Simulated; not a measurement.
# A bilayer of two BAs sheets of the honeycomb type, the upper one turned by 180 degrees about the normal: two sheets slid over each other, part 2 of 4

How does the energy of a bilayer of two BAs sheets of the honeycomb type, the upper one turned by 180 degrees about the normal (4 atoms in the cell) change over two coordinates at once? A grid of runs gives the map.

DFT PBE+D3(BJ), scalar-relativistic, plane waves, PAW. Earlier steps stand in the parts before.

### Step 4. Relaxing cell and atoms

input.yaml reads:

```yaml
crystal:
  lattice:
    - [3.3763268745, 0.0, 0.0]
    - [-1.6881634373, 2.9239848448, 0.0]
    - [0.0, 0.0, 28.0]
  atoms:
    - { symbol: B, position: [0.3333333333, 0.6666666667, 0.5000050898] }
    - { symbol: As, position: [0.6666666667, 0.3333333333, 0.4999949102] }
  periodic: [true, true, false]
basis:
  ecutwfc: 420
kpoints:
  mp_grid: { grid: [9, 9, 1] }
hamiltonian:
  xc: pbe
  dispersion: d3bj
scf:
  occupations: { method: gaussian, width: 0.02 }
output:
  forces: true
  stress: true
  eigenvalues: true
relax:
  adjacent_minimum: "off"
  f_tol: 0.005
  max_steps: 80
  cell: { stress_2d_tol: 0.02 }
```

Run with:

```
dft run input.yaml --threads 4 --pin off --max-ram 12288MiB --backend cpu --events-out ev --progress --plain --runs-dir out
```

What it wrote:

```text
Warning: the atoms were moved onto the symmetric positions of the space group found under crystal.symmetry.tolerance 1.0e-5 (fractional; no operation is sought that the atoms, as they stand in a round, miss by more than twice it, and no atom is moved by as much as it), and the run uses the moved positions. Before a round's move an operation carried an atom to 2.85e-4 Å from where it should land, the largest such distance. Atom 0 (counting from 0) moved farthest, by 1.43e-4 Å; the longest move in fractions of the cell, of whichever atom, is 0.50 of the tolerance, in 1 round. To run the atoms as typed, lower crystal.symmetry.tolerance until the operations that they miss are no longer found, or set crystal.symmetry.detect: false (a key that needs symmetry detection or time reversal refuses this as the deck is read). The positions used, in the order of the run's atom list: position: [0.3333333333333333, 0.6666666666666666, 0.5]; position: [0.6666666666666666, 0.3333333333333333, 0.5]; The lattice was moved too: crystal.lattice keeps the space group found at crystal.symmetry.tolerance 1.0e-5 only nearly: the operation that it misses by the most changes a squared length by the fraction 3.42e-11. The run uses the lattice that is a stretch of the typed one, with no rotation, onto the one that keeps every operation to a double's rounding (on a very oblique basis the stretch itself rounds by more); the deck's lattice vector that moved farthest moved by 2.89e-11 Å. To run the lattice as typed, set crystal.symmetry.detect: false, as for the atoms. crystal.lattice made exact, in Å and degrees: [[3.3763268745016664, 2.8867467034377957e-11, 0.0], [-1.6881634372758332, 2.9239848447841235, 0.0], [0.0, 0.0, 28.0]]. Pasted over the deck's crystal.lattice, beside positions in fractional coordinates, it runs the same cell (given as lengths and angles, that cell in the form's own orientation, a rigid turn of the misfit's size from the one run here, for which a checkpoint.post_process_only pass over this run's state can be refused: where this run relaxes nothing, give such a pass this deck's own crystal.lattice, as typed; behind a relaxation, as crystal.lattice, the state's own cell, identity.cell in its checkpoint.json), and a matrix so pasted ends this notice, except on a very skew basis of the lattice, where the rounding of the pasted numbers themselves can read as a misfit: the cell is then moved again, and that move is told again. The lattice as run is in this notice's lattice.as_run_ang field (Run.prep()["deck_notices"] in Python, the deck_notice line of an events file, deck_notices of dft run --dry-run=json, or deck_notices in record.json in the deck's checkpoint.write directory).
Warning: RAYON_NUM_THREADS=4 ignored (pool sized by the plan → 4); use --threads N
Engine: dft, aarch64-unknown-linux-gnu
Pseudopotentials: kind: paw
Pseudopotential: B, paw, valence charge 3, recommended cutoff 420 eV (normal), B.paw
Pseudopotential: As, paw, valence charge 15, recommended cutoff 420 eV (normal), As.paw
Functional definition: PBE
  parameter kappa = 0.804
  parameter beta = 0.06672455060314922
  exchange = pbe_x(kappa = kappa, mu = beta*pi^2/3)
  correlation = pbe_c(beta = beta)
Crystal: 2 atoms, lattice volume = 276.425 Å³
Basis set: ecut = 420 eV, 5433 PW (Γ), exchange–correlation on 48×48×384 points (8 copies of the dense FFT grid, shifted against one another)
Bands: 13, of which v1, the nominal top of the filled ones, is band 9 counted from 1 (8 counted from 0)
Symmetry: 12 space group operations
Space group: P-6m2 (ITA 187), of the structure as read, at distance tolerance 6.5e-5 Å
k-points: 12 of 81 (time reversal used)
Non-local potential: B, projectors of the file, l = 0: 2, l = 1: 2, l = 2: 1
Non-local potential: As, projectors of the file, l = 0: 2, l = 1: 2, l = 2: 3, l = 3: 1
PAW form: soft (Blöchl's): semilocal exchange-correlation on the pseudo side does not see the compensation charge
PAW one-centre angular grid: B, 110 points (default); XC on 64 Gauss nodes
PAW one-centre angular grid: As, 590 points (default); XC on 64 Gauss nodes
Initial density: superposition of atomic densities (neutral atoms: chi_scale 0, normalization atom), corrected by the library's trained network
Initial wavefunctions: pseudopotential atomic-orbital guess
Functional: x = pbe(κ = 0.804, μ = 0.2195149727645171), c = pbe(β = 0.06672455060314922)
SCF iter   1: F=—  HF=-5011.601502 eV  |F-HF|=—  |Δ(HF+E_count)|=         —  Δρ=9.37e-4  dr2=2.35e-3  ethr=1.77e-3  ⟨swp⟩=10.2  Hψ=1249  notcnv=0
preconditioner: auto → none  [insulator: Δε(μ)=0.721 eV  Ē_g=10.961 eV  σ=0.020 eV  W_gap=1.00  n_scr=14 (ndim 8)  ℏωp=6.3 eV  f_vac=0.835  D(μ)=0.00/eV (n_scr^D=0)  ε∞_Penn≈1.3]
SCF iter   2: F=—  HF=-5011.602943 eV  |F-HF|=—  |Δ(HF+E_count)|=   1.44e-3  Δρ=3.50e-4  dr2=2.97e-4  ethr=1.31e-5  ⟨swp⟩=4.8  Hψ=532  notcnv=0
SCF iter   3: F=—  HF=-5011.603530 eV  |F-HF|=—  |Δ(HF+E_count)|=   5.87e-4  Δρ=1.77e-4  dr2=7.05e-5  ethr=1.65e-6  ⟨swp⟩=3.2  Hψ=299  notcnv=0
SCF iter   4: F=—  HF=-5011.603703 eV  |F-HF|=—  |Δ(HF+E_count)|=   1.73e-4  Δρ=1.72e-5  dr2=7.43e-7  ethr=3.92e-7  ⟨swp⟩=4.6  Hψ=384  notcnv=0
iter 5 did not close the SCF: its close was put off for the readings that it lacked (scf_convergence_deferred on its scf_iter line)
SCF iter   5: F=-5011.603704 eV  HF=-5011.603704 eV  |F-HF|=1.26e-7  |Δ(HF+E_count)|=   3.77e-7  Δρ=7.57e-6  dr2=7.11e-8  ethr=4.13e-9  ⟨swp⟩=2.9  Hψ=352  notcnv=0
iter 6 did not close the SCF: its close was put off until two iterations running show no level that it waits for move by more than its bar (scf_convergence_deferred on its scf_iter line)
SCF iter   6: F=-5011.603704 eV  HF=-5011.603704 eV  |F-HF|=2.59e-8  |Δ(HF+E_count)|=   1.10e-7  Δρ=1.45e-6  dr2=3.44e-9  ethr=3.95e-10  ⟨swp⟩=9.0  Hψ=1006  notcnv=0
iter 7 did not close the SCF: its close was put off until two iterations running show no level that it waits for move by more than its bar (scf_convergence_deferred on its scf_iter line)
SCF iter   7: F=-5011.603704 eV  HF=-5011.603704 eV  |F-HF|=3.49e-9  |Δ(HF+E_count)|=   2.66e-8  Δρ=3.06e-7  dr2=2.43e-10  ethr=1.91e-11  ⟨swp⟩=4.8  Hψ=675  notcnv=0
SCF iter   8: F=-5011.603704 eV  HF=-5011.603704 eV  |F-HF|=5.82e-11  |Δ(HF+E_count)|=   3.57e-9  Δρ=7.65e-8  dr2=9.01e-12  ethr=1.35e-12  ⟨swp⟩=3.4  Hψ=643  notcnv=0
SCF 1 converged in 8 iterations: F = -5011.603704 eV  dr2 = 9.01e-12
relax step   1: F+E_penalty+E_count = -5011.60370378 eV  Δ(F+E_penalty+E_count) = +0.000e0 eV  max|allowed force component| = 7.503e-17 eV/Å  Δτ_max = 0.0000 Å  P = -0.052 N/m  Ω = 276.425 Å³  fix = [c, alpha, beta]  reactions: c +0.000 N/m  (8 SCF iters, dr2 threshold 1.00e-7 eV, accepted)
Crystal: 2 atoms, lattice volume = 276.330 Å³
Initial density: handed on by an earlier stage of this run
Initial wavefunctions: those handed on with the density
iter 1 solved again at ethr=1.52e-8 eV; its pass at ethr=3.10e-3 eV (dr2=2.73e-6 eV) is discarded
SCF iter   1: F=—  HF=-5011.603714 eV  |F-HF|=—  |Δ(HF+E_count)|=         —  Δρ=2.45e-5  dr2=2.86e-6  ethr=1.52e-8  ⟨swp⟩=2.9  Hψ=1082  notcnv=0
preconditioner: auto → none  [insulator: Δε(μ)=0.749 eV  Ē_g=11.000 eV  σ=0.020 eV  W_gap=1.00  n_scr=14 (ndim 8)  ℏωp=6.3 eV  f_vac=0.830  D(μ)=0.00/eV (n_scr^D=0)  ε∞_Penn≈1.3]
SCF iter   2: F=—  HF=-5011.603718 eV  |F-HF|=—  |Δ(HF+E_count)|=   3.70e-6  Δρ=8.89e-6  dr2=2.84e-7  ethr=1.52e-8  ⟨swp⟩=2.3  Hψ=205  notcnv=0
SCF iter   3: F=—  HF=-5011.603718 eV  |F-HF|=—  |Δ(HF+E_count)|=   7.61e-8  Δρ=2.65e-6  dr2=1.81e-8  ethr=1.58e-9  ⟨swp⟩=3.1  Hψ=221  notcnv=0
SCF iter   4: F=-5011.603718 eV  HF=-5011.603718 eV  |F-HF|=9.64e-11  |Δ(HF+E_count)|=   3.33e-9  Δρ=8.42e-7  dr2=1.36e-9  ethr=3.71e-11  ⟨swp⟩=8.3  Hψ=829  notcnv=0
SCF 2 converged in 4 iterations: F = -5011.603718 eV  dr2 = 1.36e-9
relax step   2: F+E_penalty+E_count = -5011.60371782 eV  Δ(F+E_penalty+E_count) = -1.404e-5 eV  max|allowed force component| = 2.969e-16 eV/Å  Δτ_max = 0.0000 Å  P = -0.024 N/m  Ω = 276.330 Å³  energy of the carried Pulay correction = +6.042e-6 eV  fix = [c, alpha, beta]  reactions: c +0.000 N/m  (4 SCF iters, dr2 threshold 6.68e-9 eV, accepted)
Crystal: 2 atoms, lattice volume = 276.250 Å³
iter 1 solved again at ethr=1.05e-8 eV; its pass at ethr=3.10e-3 eV (dr2=1.90e-6 eV) is discarded
SCF iter   1: F=—  HF=-5011.603721 eV  |F-HF|=—  |Δ(HF+E_count)|=         —  Δρ=2.06e-5  dr2=1.99e-6  ethr=1.05e-8  ⟨swp⟩=2.9  Hψ=1068  notcnv=0
preconditioner: auto → none  [insulator: Δε(μ)=0.749 eV  Ē_g=11.002 eV  σ=0.020 eV  W_gap=1.00  n_scr=14 (ndim 8)  ℏωp=6.3 eV  f_vac=0.830  D(μ)=0.00/eV (n_scr^D=0)  ε∞_Penn≈1.3]
SCF iter   2: F=—  HF=-5011.603725 eV  |F-HF|=—  |Δ(HF+E_count)|=   3.97e-6  Δρ=7.55e-6  dr2=1.98e-7  ethr=1.05e-8  ⟨swp⟩=2.2  Hψ=204  notcnv=0
SCF iter   3: F=—  HF=-5011.603725 eV  |F-HF|=—  |Δ(HF+E_count)|=   5.03e-8  Δρ=2.39e-6  dr2=1.39e-8  ethr=1.10e-9  ⟨swp⟩=2.9  Hψ=218  notcnv=0
SCF iter   4: F=-5011.603725 eV  HF=-5011.603725 eV  |F-HF|=2.29e-10  |Δ(HF+E_count)|=   1.40e-9  Δρ=7.71e-7  dr2=1.09e-9  ethr=7.68e-12  ⟨swp⟩=8.7  Hψ=849  notcnv=0
SCF 3 converged in 4 iterations: F = -5011.603725 eV  dr2 = 1.09e-9
relax step   3: F+E_penalty+E_count = -5011.60372495 eV  Δ(F+E_penalty+E_count) = -7.132e-6 eV  max|allowed force component| = 1.858e-16 eV/Å  Δτ_max = 0.0000 Å  P = +0.000 N/m  Ω = 276.250 Å³  energy of the carried Pulay correction = +1.109e-5 eV  fix = [c, alpha, beta]  reactions: c +0.000 N/m  (4 SCF iters, dr2 threshold 1.38e-9 eV, accepted)
Initial wavefunctions: pseudopotential atomic-orbital guess (no wavefunctions were taken with the density)
iter 1 solved again at ethr=6.33e-8 eV; its pass at ethr=3.10e-3 eV (dr2=1.14e-5 eV) is discarded
SCF iter   1: F=—  HF=-5011.603710 eV  |F-HF|=—  |Δ(HF+E_count)|=         —  Δρ=8.91e-7  dr2=1.53e-9  ethr=6.33e-8  ⟨swp⟩=5.9  Hψ=1897  notcnv=0
eigensolver tolerance schedule: the retry pair's looser diagonalisation over-reported the residual by 7438.98 of it (diagonalisation noise at 0.18 of the residual, at the tolerance the schedule requests for it); recorded, not acted on — ethr = c·dr2/N_el stays at c = 1.0e-1
preconditioner: auto → none  [insulator: Δε(μ)=0.750 eV  Ē_g=11.001 eV  σ=0.020 eV  W_gap=1.00  n_scr=14 (ndim 8)  ℏωp=6.3 eV  f_vac=0.830  D(μ)=0.00/eV (n_scr^D=0)  ε∞_Penn≈1.3]
SCF iter   2: F=—  HF=-5011.603718 eV  |F-HF|=—  |Δ(HF+E_count)|=   7.73e-6  Δρ=5.76e-7  dr2=7.94e-10  ethr=8.51e-12  ⟨swp⟩=4.8  Hψ=445  notcnv=0
SCF iter   3: F=—  HF=-5011.603718 eV  |F-HF|=—  |Δ(HF+E_count)|=  6.91e-11  Δρ=3.13e-7  dr2=1.41e-10  ethr=4.41e-12  ⟨swp⟩=2.6  Hψ=222  notcnv=0
SCF iter   4: F=—  HF=-5011.603718 eV  |F-HF|=—  |Δ(HF+E_count)|=  1.23e-10  Δρ=6.00e-8  dr2=8.35e-12  ethr=1.00e-12  ⟨swp⟩=2.8  Hψ=281  notcnv=0
SCF iter   5: F=—  HF=-5011.603718 eV  |F-HF|=—  |Δ(HF+E_count)|=  1.00e-11  Δρ=3.42e-8  dr2=3.23e-12  ethr=1.00e-12  ⟨swp⟩=10.3  Hψ=941  notcnv=0
SCF iter   6: F=-5011.603718 eV  HF=-5011.603718 eV  |F-HF|=9.09e-12  |Δ(HF+E_count)|=  7.28e-12  Δρ=1.14e-8  dr2=3.10e-13  ethr=1.00e-12  ⟨swp⟩=5.8  Hψ=600  notcnv=0
SCF 4 converged in 6 iterations: F = -5011.603718 eV  dr2 = 3.10e-13
relax step   4: F+E_penalty+E_count = -5011.60371779 eV  Δ(F+E_penalty+E_count) = +7.160e-6 eV  max|allowed force component| = 1.483e-16 eV/Å  Δτ_max = 0.0000 Å  P = -0.000 N/m  Ω = 276.250 Å³  fix = [c, alpha, beta]  reactions: c +0.000 N/m  stress off target by 1.55e-4 N/m on what of the cell is left free  SCF on the basis re-selected at this cell (its energy is not comparable with the rows above)  (6 SCF iters)
basis re-selected at this cell: Δ(F+E_penalty+E_count) = +7.160e-6 eV, ΔP = -0.000 N/m vs the last step (what re-selecting the basis moved, of the pressure what is left beyond the Pulay correction that the steps carried, after the strain that the cell walked since its last selection, with what the two solves' SCF thresholds leave and, on support functions, any second-order correction that the steps lacked; it is no measure of the basis error at this ecutwfc). This SCF's stress stands 1.55e-4 N/m from its target on what of the cell is left free (relax.cell.stress_2d_tol is 2.00e-2 N/m) and its largest allowed force component is 1.48e-16 eV/Å (relax.f_tol is 5.00e-3 eV/Å): within both
SCF converged after 6 iterations
Free energy (F): -5011.603718 eV
Harris-Foulkes:  -5011.603718 eV  (|F-HF|=9.09e-12)
Internal energy: -5011.603718 eV  (E = F + TS)
E sigma→0 (E₀):  -5011.603718 eV
Fermi energy:    -4.520150 eV
--- Per-component energies (eV) ---
  E_band       = -491.684497
  E_kinetic    = 149.564914
  E_local      = -20861.250535  (includes V_loc(G=0)·N_el)
  E_nonlocal   = -657.557759
  E_hartree    = 10382.867640
  E_xc         = -109.803168
  E_vxc        = -115.364913  (∫ρ·V_xc dr)
  E_paw        = -1915.162277  (= ΣΔE_a)
  E_vpaw       = 227.188510  (= ΣTr[D̂ρ^β])
  E_aug_tail   = 0.000004  (compensation charges beyond the density's cutoff)
  E_ewald      = 7999.999713
  E_disp       = -0.262251  (pairwise vdW)
  E_smearing   = -0.000000  (= −TS)
  E_closure    = 0.000000  (closes the sum)
  Σ components = -5011.603718   (vs F -5011.603718, Δ=0.00e0)
--- Forces (eV/Å), atoms counted from 1 ---
  atom   1  B     -0.00000000     0.00000000    -0.00000000
  atom   2  As     0.00000000    -0.00000000    -0.00000000
  max |Σ_I F_I| component: 2.95e-16 eV/Å
--- 2D stress c σ (N/m, compression-positive) ---
       -0.000155       0.000000       0.000000
        0.000000      -0.000155       0.000000
        0.000000       0.000000       0.000000
  P = ½ c Tr σ = -0.0002 N/m
--- Band table (eV; the first three rows and the last of 12) ---
  k-point 0: bands = ["-40.4056", "-40.3940", "-40.3940", "-40.3704", "-40.3704", "-18.7584", "-8.8463", "-6.4249", "-6.4249", "-1.2855 (-1.2855°)", "-1.0230 (-1.0230°)", "-0.2721", "-0.0498"]
  k-point 1: bands = ["-40.4049", "-40.3936", "-40.3922", "-40.3709", "-40.3705", "-18.5870", "-8.6520", "-7.4741", "-6.7813", "-1.0846 (-1.0846°)", "-0.9198 (-0.9198°)", "-0.0623", "0.4953"]
  k-point 2: bands = ["-40.4034", "-40.3921", "-40.3876", "-40.3724", "-40.3708", "-18.0847", "-9.4743", "-8.0800", "-7.4910", "-1.5065", "-0.4175 (-0.4175°)", "0.2441", "0.6523"]
  k-point 11: bands = ["-40.3979", "-40.3852", "-40.3816", "-40.3742", "-40.3732", "-15.8445", "-12.8048", "-10.9129", "-4.8950", "-4.1453", "1.5216", "1.7545", "3.6063"]
  ° read free of the cell's end (the report's vacuum.weakly_bound_levels)
--- Relaxed structure (3 steps of the walk, 3 accepted, 1 SCFs on fresh bases) ---
  F+E_penalty+E_count = -5011.60371779 eV   max|allowed force component| = 1.483e-16 eV/Å   (the final SCF, on the basis selected at the relaxed cell)
  cell:  # Å, volume = 276.2502 Å³
    - [3.3752581873822596, 2.885832981477714e-11, 0.0]
    - [-1.6876290937161218, 2.9230593345900244, 0.0]
    - [0.0, 0.0, 28.0]
  atoms:
    - { symbol: B, position: [0.3333333333333333, 0.6666666666666667, 0.5000000000000001] }
    - { symbol: As, position: [0.6666666666666666, 0.3333333333333333, 0.5000000000000001] }
```

It took 11 s on 4 threads of Arm Neoverse N1, shared host; peak memory 0.49 GiB.

The steps of the relaxation:

| step | E - E(step 1) (eV/cell) | largest force component (eV/Å) | pressure (GPa) | volume (Å³) |
| --- | --- | --- | --- | --- |
| 1 | 0.0000 | 0.0000 | n/a | 276.43 |
| 2 | 0.0000 | 0.0000 | n/a | 276.33 |
| 3 | 0.0000 | 0.0000 | n/a | 276.25 |
| 4 | 0.0000 | 0.0000 | n/a | 276.25 |

Step 1 is the start. Step 4 repeats the geometry before it on a plane-wave basis chosen anew for that cell, so its energy need not be comparable with the rows above.

|  | before | after | change |
| --- | --- | --- | --- |
| a (Å) | 3.376 | 3.375 | 0.0 % |
| b (Å) | 3.376 | 3.375 | 0.0 % |
| shortest distance (Å) | 1.949 | 1.949 | 0.0 % |
| space group (0.01 Å) | P-6m2 | P-6m2 | same |

The run keeps the 12 symmetry operations of the start, so it could not have lowered the symmetry.

### Step 5. The lower layer alone in the bilayer's cell

The cell repeats along c, and a dipole correction in the vacuum removes the field between the copies.

input.yaml reads:

```yaml
crystal:
  lattice:
    - [3.3752581874, 0.0, 0.0]
    - [-1.6876290937, 2.9230593346, 0.0]
    - [0.0, 0.0, 17.5]
  atoms:
    - { symbol: B, position: [0.3333333333, 0.6666666667, 0.2571428571] }
    - { symbol: As, position: [0.6666666667, 0.3333333333, 0.2571428571] }
basis:
  ecutwfc: 420
kpoints:
  mp_grid: { grid: [9, 9, 1] }
hamiltonian:
  xc: pbe
  dispersion: d3bj
scf:
  occupations: { method: gaussian, width: 0.05 }
output:
  forces: true
  eigenvalues: true
efield:
  axis: 3
  dipole_correction: true
  ramp_width: 0.04
```

Run with:

```
dft run input.yaml --threads 4 --pin off --max-ram 12288MiB --backend cpu --events-out ev --progress --plain --runs-dir out
```

What it wrote:

```text
[... 31 lines left out ...]
SCF 1 converged in 6 iterations: F = -5011.604198 eV  dr2 = 2.11e-8
SCF converged after 6 iterations
Free energy (F): -5011.604198 eV
Harris-Foulkes:  -5011.604198 eV  (|F-HF|=1.05e-8)
Internal energy: -5011.604198 eV  (E = F + TS)
E sigma→0 (E₀):  -5011.604198 eV
Fermi energy:    -2.045081 eV
Dipole field:    D = 0.000062 V/Å  (p = 0.000060 e·Å, saw-weighted, corrected)
Work function:   Φ+ = 4.5196 eV   Φ− = 4.5207 eV
Levels:          The Fermi level and band energies are counted from a zero that moves with the ramp; work functions are not
--- Per-component energies (eV) ---
  E_band       = -447.133114
  E_kinetic    = 149.564953
  E_local      = -8773.398659  (includes V_loc(G=0)·N_el)
  E_nonlocal   = -657.557300
  E_hartree    = 4361.217930
  E_xc         = -109.803158
  E_vxc        = -115.364903  (∫ρ·V_xc dr)
  E_paw        = -1915.162695  (= ΣΔE_a)
  E_vpaw       = 227.187877  (= ΣTr[D̂ρ^β])
  E_aug_tail   = 0.000004  (compensation charges beyond the density's cutoff)
  E_efield     = 0.000000  (sawtooth field / dipole correction)
  E_vefield    = 0.000000  (∫n·V_field dr)
  E_ewald      = 1933.797457
  E_disp       = -0.262729  (pairwise vdW)
  E_smearing   = -0.000000  (= −TS)
  E_closure    = -0.000000  (closes the sum)
  Σ components = -5011.604198   (vs F -5011.604198, Δ=0.00e0)
--- Forces (eV/Å), atoms counted from 1 ---
  atom   1  B      0.00000000    -0.00000000    -0.00008914
  atom   2  As     0.00000000     0.00000000    -0.00002606
  max |Σ_I F_I| component: 1.15e-4 eV/Å
--- Band table (eV; the first three rows and the last of 12) ---
  k-point 0: bands = ["-37.9305", "-37.9189", "-37.9189", "-37.8953", "-37.8953", "-16.2833", "-6.3712", "-3.9498", "-3.9498", "1.1871", "1.4512", "2.2573", "2.4252"]
  k-point 1: bands = ["-37.9298", "-37.9185", "-37.9171", "-37.8959", "-37.8954", "-16.1120", "-6.1770", "-4.9991", "-4.3063", "1.3884", "1.5543", "2.4653", "2.9088"]
  k-point 2: bands = ["-37.9283", "-37.9170", "-37.9125", "-37.8973", "-37.8957", "-15.6097", "-6.9993", "-5.6049", "-5.0159", "0.9686", "2.0548", "2.7218", "3.1835"]
  k-point 11: bands = ["-37.9228", "-37.9101", "-37.9065", "-37.8991", "-37.8981", "-13.3695", "-10.3298", "-8.4379", "-2.4200", "-1.6702", "3.9966", "4.2296", "6.0812"]
```

Wall time 1.8 s (4 threads of Arm Neoverse N1, shared host); peak memory 0.39 GiB.

From the log: gap on the mesh 0.75 eV; ionisation potential 4.89 eV; electron affinity 4.14 eV.

Plane-averaged electrostatic potential energy of an electron across the slab, counted from the valence-band top:

z (Å), V (eV) and a bar:
```
     0.00       4.89 ##############################
     0.29       4.89 ##############################
     0.58       4.89 ##############################
     0.88       4.89 ##############################
     1.17       4.89 ##############################
     1.46       4.89 ##############################
     1.75       4.87 ##############################
     2.04       4.84 ##############################
     2.33       4.77 ##############################
     2.62       4.59 #############################
     2.92       4.18 #############################
     3.21       3.23 ###########################
     3.50       1.01 ######################
     3.79      -3.47 #############
     4.08      -7.87 ####
     4.38     -10.06 
     4.67      -9.90 
     4.96      -7.34 #####
     5.25      -2.77 ###############
     5.54       1.47 #######################
     5.83       3.42 ###########################
     6.12       4.26 #############################
     6.42       4.62 #############################
     6.71       4.78 ##############################
     7.00       4.85 ##############################
     7.29       4.87 ##############################
     7.58       4.89 ##############################
     7.88       4.89 ##############################
     8.17       4.89 ##############################
     8.46       4.89 ##############################
     8.75       4.89 ##############################
     9.04       4.89 ##############################
     9.33       4.89 ##############################
     9.62       4.89 ##############################
     9.92       4.89 ##############################
    10.21       4.89 ##############################
```

### Step 6. The grid

Atoms count from 1 in the order of the input.

The upper layer of a bilayer is slid over the lower one; relaxed at each slide: the heights of all atoms; the origin of the map has B3 above B1.

The axes are (1) slide of the upper layer along the first cell vector, from B3 above B1: 6 values from 0.000 to 0.833, periodic; (2) slide of the upper layer along the second cell vector, from B3 above B1: 6 values from 0.000 to 0.833, periodic.

Relaxed at each point: the heights of all atoms. Points are written as (first, second).

The two vectors of the plane (Å): (3.375, 0.000, 0.000); (-1.688, 2.923, 0.000).

Below, 8 of the grid's runs; all are launched alike.

(Part 2 of 4 ends here.)
